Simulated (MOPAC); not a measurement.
# C3H8OSi (SMILES C1C[SiH2]CO1): MNDO

What is the adiabatic ionisation energy of C3H8OSi at MNDO? 

The calculation is run with MOPAC 23.2.5.

1 further run of the same task is left out (set aside as unsound or not needed).

## (1) Starting point

C3H8OSi: 13 atoms, total charge 0, spin state singlet. As SMILES, `C1C[SiH2]CO1`. All atoms were displaced at random from a relaxed shape. The run starts from this shape.

Bond lengths: C1–C2 1.545 Å, C2–Si3 1.907 Å, Si3–C4 1.898 Å, C1–O5 1.400 Å, C4–O5 1.389 Å, C1–H6 1.086 Å, C1–H7 1.113 Å, C2–H8 1.083 Å, C2–H9 1.087 Å, Si3–H10 1.476 Å, Si3–H11 1.494 Å, C4–H12 1.076 Å, C4–H13 1.109 Å. Some angles: C1–C2–Si3 100.9°, C2–C1–O5 109.8°, C2–Si3–C4 92.0°, Si3–C4–O5 104.1°, C1–O5–C4 112.1°, C1–C2–H8 109.0°, C1–C2–H9 111.7°, Si3–C2–H8 111.4°, Si3–C2–H9 115.7°, C2–C1–H6 110.3°.

## (2) A structure relaxation at MNDO

c3h8osi.mop

```
PRECISE MULLIK CYCLES=300 DISP GNORM=0.05 MNDO AUX(PRECISION=9) THREADS=1
C3H8OSi charge 0

C     -1.048795     0.828639    -0.143962
C     -0.666872    -0.030813     1.081212
Si     0.985728    -0.779790     0.494159
C      0.725757    -0.137130    -1.272648
O     -0.622116     0.195489    -1.317727
H     -0.589256     1.809695    -0.074013
H     -2.146600     0.985954    -0.239648
H     -1.419787    -0.796624     1.223586
H     -0.617614     0.564067     1.989759
H      2.166229    -0.229820     1.188657
H      0.995351    -2.269146     0.612496
H      0.909404    -0.856722    -2.051147
H      1.374899     0.743236    -1.456342
```

Launch:

```bash
$ mopac c3h8osi.mop
```

c3h8osi.out:

```text
MOPAC v23.2.5
MNDO CALCULATION RESULTS
[...]
 *  GNORM      - EXIT WHEN GRADIENT NORM DROPS BELOW 0.050
[...]
           Empirical Formula: C3 H8 O Si  =    13 atoms
      MOLECULAR POINT GROUP   :   C1
[...]
 CYCLE:     1 TIME:   0.008 TIME LEFT:  2.00D  GRAD.:   122.898 HEAT: -45.55989
[...]
 CYCLE:    49 TIME:   0.008 TIME LEFT:  2.00D  GRAD.:     0.050 HEAT: -59.58445
[...]
     SCF FIELD WAS ACHIEVED
[...]
                              SUM =        -59.58445 KCAL/MOL = FINAL HEAT OF FORMATION
          TOTAL ENERGY            =       -907.63307 EV
          ELECTRONIC ENERGY       =      -3269.61828 EV
          CORE-CORE REPULSION     =       2361.98522 EV
          COSMO AREA              =        126.04 SQUARE ANGSTROMS
          COSMO VOLUME            =        119.01 CUBIC ANGSTROMS
          GRADIENT NORM           =          0.04953          =       0.01374 PER ATOM
          IONIZATION POTENTIAL    =         10.551687 EV
          HOMO LUMO ENERGIES (EV) =        -10.552  1.833
          NO. OF FILLED LEVELS    =         15
          MOLECULAR WEIGHT        =         88.1811         POINT GROUP:  Cs
[...]
                             CARTESIAN COORDINATES
   1    C       -1.165530121     0.745601169    -0.147286982
   2    C       -0.572661053    -0.000526903     1.071554382
   3   Si        0.937779160    -0.803066580     0.484574495
   4    C        0.749360914    -0.210545663    -1.233082367
   5    O       -0.432726618     0.542624293    -1.334353301
   6    H       -1.208562328     1.847439938     0.055125948
   7    H       -2.220506540     0.417344441    -0.333636717
   8    H       -1.311286778    -0.724931074     1.468560836
   9    H       -0.384611970     0.713977689     1.897223514
  10    H        2.080296516    -0.332753373     1.089745409
  11    H        0.905997005    -2.174786571     0.584192641
  12    H        0.698269925    -1.045432575    -1.976025069
  13    H        1.607844853     0.425130304    -1.566768157
[...]
              NET ATOMIC CHARGES AND DIPOLE CONTRIBUTIONS
  ATOM NO.   TYPE          CHARGE      No. of ELECS.   s-Pop       p-Pop
    1          C           0.170129        3.8299     1.22360     2.60627
    2          C          -0.423909        4.4239     1.27127     3.15264
    3         Si           1.366115        2.6339     0.98671     1.64718
    4          C          -0.195379        4.1954     1.27740     2.91798
    5          O          -0.325261        6.3253     1.82882     4.49644
    6          H           0.000619        0.9994     0.99938
    7          H           0.005432        0.9946     0.99457
    8          H           0.026681        0.9733     0.97332
    9          H           0.026678        0.9733     0.97332
   10          H          -0.330243        1.3302     1.33024
   11          H          -0.329900        1.3299     1.32990
   12          H           0.006159        0.9938     0.99384
[...]
 DIPOLE           X         Y         Z       TOTAL
 POINT-CHG.     1.368    -1.345     1.808     2.636
 HYBRID        -0.478     0.328     0.033     0.581
 SUM            0.890    -1.018     1.840     2.284
[...]
 * JOB ENDED NORMALLY *
[...]
```

It took 0.28 s on 1 thread of AMD EPYC 7R43 (Zen 3), shared host.

Step by step:

```
step  energy from the first frame kept (eV)  largest force (eV/Å)
   0                                 0.0000                2.4205
   2                                -0.2996                2.7707
   4                                -0.4433                0.8627
   6                                -0.4709                0.7307
   8                                -0.4904                0.5225
  10                                -0.5139                0.4539
  12                                -0.5375                0.4768
  14                                -0.5658                0.4766
  16                                -0.5822                0.2147
  18                                -0.5931                0.1698
  20                                -0.6000                0.1434
  22                                -0.6031                0.0882
  24                                -0.6043                0.0376
  26                                -0.6049                0.0379
  28                                -0.6054                0.0283
  30                                -0.6057                0.0215
  32                                -0.6058                0.0204
  34                                -0.6061                0.0171
  36                                -0.6063                0.0201
  38                                -0.6069                0.0426
  40                                -0.6078                0.0556
  42                                -0.6081                0.0158
  44                                -0.6081                0.0064
  46                                -0.6082                0.0027
  48                                -0.6082                0.0010
```

After the run. Bond lengths: C1–C2 1.547 Å, C2–Si3 1.808 Å, Si3–C4 1.827 Å, C1–O5 1.410 Å, C4–O5 1.405 Å, C1–H6 1.121 Å, C1–H7 1.120 Å, C2–H8 1.108 Å, C2–H9 1.108 Å, Si3–H10 1.376 Å, Si3–H11 1.376 Å, C4–H12 1.119 Å, C4–H13 1.119 Å. Some angles: C1–C2–Si3 106.2°, C2–C1–O5 113.2°, C2–Si3–C4 94.3°, Si3–C4–O5 109.2°, C1–O5–C4 117.0°, C1–C2–H8 110.0°, C1–C2–H9 109.9°, Si3–C2–H8 112.5°, Si3–C2–H9 112.7°, C2–C1–H6 110.3°.

## (3) The doublet cation: a geometry optimisation at MNDO

run.mop

```
GNORM=0.05 CYCLES=300 DISP CHARGE=1 MNDO AUX(PRECISION=6) THREADS=1


C     -1.165530 1     0.745601 1    -0.147287 1
C     -0.572661 1    -0.000527 1     1.071554 1
Si     0.937779 1    -0.803067 1     0.484574 1
C      0.749361 1    -0.210546 1    -1.233082 1
O     -0.432727 1     0.542624 1    -1.334353 1
H     -1.208562 1     1.847440 1     0.055126 1
H     -2.220507 1     0.417344 1    -0.333637 1
H     -1.311287 1    -0.724931 1     1.468561 1
H     -0.384612 1     0.713978 1     1.897224 1
H      2.080297 1    -0.332753 1     1.089745 1
H      0.905997 1    -2.174787 1     0.584193 1
H      0.698270 1    -1.045433 1    -1.976025 1
H      1.607845 1     0.425130 1    -1.566768 1
```

Launch:

```bash
$ mopac run.mop
```

run.out, cut to the lines that bear on the results:

```text
MOPAC v23.2.5
MNDO CALCULATION RESULTS
[...]
 *  GNORM      - EXIT WHEN GRADIENT NORM DROPS BELOW 0.050
[...]
           Empirical Formula: C3 H8 O Si  =    13 atoms
      MOLECULAR POINT GROUP   :   Cs
[...]
 CYCLE:     1 TIME:   0.016 TIME LEFT:  2.00D  GRAD.:    53.084 HEAT:  164.6912
[...]
 CYCLE:    74 TIME:   0.008 TIME LEFT:  2.00D  GRAD.:     0.033 HEAT:  151.3558
[...]
     SCF FIELD WAS ACHIEVED
[...]
                              SUM =        151.35578 KCAL/MOL = FINAL HEAT OF FORMATION
          TOTAL ENERGY            =       -898.48583 EV
          ELECTRONIC ENERGY       =      -3252.19308 EV
          CORE-CORE REPULSION     =       2353.70725 EV
          COSMO AREA              =        128.47 SQUARE ANGSTROMS
          COSMO VOLUME            =        122.87 CUBIC ANGSTROMS
          GRADIENT NORM           =          0.03330          =       0.00924 PER ATOM
          IONIZATION POTENTIAL    =         15.551179 EV
          ALPHA SOMO LUMO (EV)    =        -15.551 -5.325
          BETA  SOMO LUMO (EV)    =        -16.878 -7.192
          NO. OF ALPHA ELECTRONS  =         15
          NO. OF BETA  ELECTRONS  =         14
          MOLECULAR WEIGHT        =         88.1811         POINT GROUP:  C1
[...]
                             CARTESIAN COORDINATES
[...]
              NET ATOMIC CHARGES AND DIPOLE CONTRIBUTIONS
  ATOM NO.   TYPE          CHARGE      No. of ELECS.   s-Pop       p-Pop
    1          C           0.151194        3.8488     1.23924     2.60956
    2          C          -0.504223        4.5042     1.27695     3.22727
    3         Si           1.670815        2.3292     1.04115     1.28804
    4          C          -0.109734        4.1097     1.30398     2.80576
    5          O          -0.166521        6.1665     1.81432     4.35220
    6          H           0.060014        0.9400     0.93999
    7          H           0.090940        0.9091     0.90906
    8          H           0.081934        0.9181     0.91807
    9          H           0.078855        0.9211     0.92115
   10          H          -0.288623        1.2886     1.28862
   11          H          -0.279904        1.2799     1.27990
   12          H           0.120358        0.8796     0.87964
[...]
                    (S**2)  =    0.752823
[...]
 * JOB ENDED NORMALLY *
[...]
```

Wall time 0.45 s (1 thread of AMD EPYC 7R43 (Zen 3), shared host).

The path in brief:

```
step  energy from the first frame kept (eV)  largest force (eV/Å)
   0                                 0.0000                1.8391
   3                                -0.0685                1.1686
   6                                -0.0956                0.1951
   9                                -0.0973                0.0850
  12                                -0.0978                0.0315
  15                                -0.0984                0.0329
  18                                -0.1000                0.0511
  21                                -0.1022                0.0791
  24                                -0.1094                0.1383
  27                                -0.1506                0.1925
  30                                -0.2208                0.2706
  33                                -0.4078                1.1416
  36                                -0.4869                1.4962
  39                                -0.5474                0.2737
  42                                -0.5755                0.1113
  45                                -0.5775                0.0352
  48                                -0.5778                0.0125
  51                                -0.5779                0.0186
  54                                -0.5780                0.0164
  57                                -0.5780                0.0206
  60                                -0.5781                0.0134
  63                                -0.5782                0.0166
  66                                -0.5783                0.0081
  69                                -0.5783                0.0018
  72                                -0.5783                0.0012
  73                                -0.5783                0.0007
```

After the run. Bond lengths: C1–C2 1.548 Å, C2–Si3 1.800 Å, Si3–C4 2.180 Å, C1–O5 1.432 Å, C4–O5 1.336 Å, C1–H6 1.118 Å, C1–H7 1.117 Å, C2–H8 1.112 Å, C2–H9 1.111 Å, Si3–H10 1.353 Å, Si3–H11 1.353 Å, C4–H12 1.104 Å, C4–H13 1.111 Å. Some angles: C1–C2–Si3 110.9°, C2–C1–O5 107.9°, C2–Si3–C4 87.2°, Si3–C4–O5 96.1°, C1–O5–C4 118.3°, C1–C2–H8 109.2°, C1–C2–H9 108.9°, Si3–C2–H8 111.0°, Si3–C2–H9 112.0°, C2–C1–H6 112.0°.

## (4) What came out

Level: MNDO.

| quantity | value |
| --- | --- |
| run 1, MNDO: total energy at the end | -33.35490 Eh |
| run 1, MNDO: dipole moment | 2.28 D |
| run 1, MNDO: HOMO energy | -10.55 eV |
| run 1, MNDO: LUMO energy | 1.83 eV |
| run 1, MNDO: HOMO–LUMO gap | 12.38 eV |
| run 1, MNDO: heat of formation | -59.6 kcal/mol |
| doublet cation: total energy at the end | -33.01875 Eh |
| doublet cation: HOMO energy (over α and β) | -15.55 eV |
| doublet cation: LUMO energy (over α and β) | -7.19 eV |
| doublet cation: heat of formation | 151.4 kcal/mol |
| doublet cation: ⟨S²⟩ | 0.753 |
| adiabatic ionisation energy (to the doublet cation, no zero-point term) | 9.147 eV |

In words: The adiabatic ionisation energy (to the doublet cation, no zero-point term) is 9.15 eV (211 kcal/mol). The optimisation (run 1, MNDO) took 48 steps and changed the energy by -0.608 eV. Mulliken charges (run 1, MNDO) run from -0.58 on C2 to +1.68 on Si3. The optimisation (doublet cation) took 73 steps and changed the energy by -0.578 eV.
